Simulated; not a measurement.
# Au5 slab, Au45 slab: relaxing the atoms and single point

Method: DFT PBE, scalar-relativistic, plane waves, PAW.

### Step 1. Starting point

It takes space group P-3m1 (No. 164, trigonal). Conventional cell: a = 2.884 Å, b = 2.884 Å, c = 24.418 Å, α = 90.00°, β = 90.00°, γ = 120.00°. Au (site symmetry 3m) is surrounded by 9 Au at 2.88 Å. Au (site symmetry 3m) has 12 Au at 2.88 Å as nearest neighbours. Au (site symmetry -3m) is surrounded by 12 Au at 2.88 Å.

Coordinates:

```xyz
5
Lattice="2.8836 0.0000 0.0000 1.4418 2.4973 0.0000 0.0000 0.0000 24.4177" Properties=species:S:1:pos:R:3 pbc="T T T"
Au    0.0000    0.0000    7.5000
Au    1.4418    0.8324    9.8544
Au    2.8836    1.6648   12.2089
Au    0.0000    0.0000   14.5633
Au    1.4418    0.8324   16.9177
```

### Step 2. Relaxing the atoms: Au5 slab, no spin

File input.yaml:

```yaml
crystal:
  lattice:
    - [2.8835814537, 0.0, 0.0]
    - [1.4417907268, 2.4972547928, 0.0]
    - [0.0, 0.0, 24.417737591]
  atoms:
    - { symbol: Au, position: [0.0, 0.0, 0.3071537636] }
    - { symbol: Au, position: [0.3333333333, 0.3333333333, 0.4035768818] }
    - { symbol: Au, position: [0.6666666667, 0.6666666667, 0.5] }
    - { symbol: Au, position: [0.0, 0.0, 0.5964231182] }
    - { symbol: Au, position: [0.3333333333, 0.3333333333, 0.6928462364] }
scf:
  occupations: { method: gaussian, width: 0.1 }
output:
  forces: true
  stress: false
  efg: {}
  write_density: true
  write_potential: true
  elf: true
  volumetric_format: npy
hamiltonian:
  xc: pbe
efield:
  axis: 3
  dipole_correction: true
kpoints:
  mp_grid: { grid: [16, 16, 1] }
relax:
  f_tol: 0.01
```

Command:

```console
dft run input.yaml --threads 8 --pin off --max-ram 24576MiB --backend cpu --events-out ev --progress --plain --runs-dir out
```

**Question.** How long does this run take on 8 threads of AMD EPYC 7R43 (Zen 3), shared host, and how much memory does it need?

About 13 s, with a peak of 0.97 GiB.
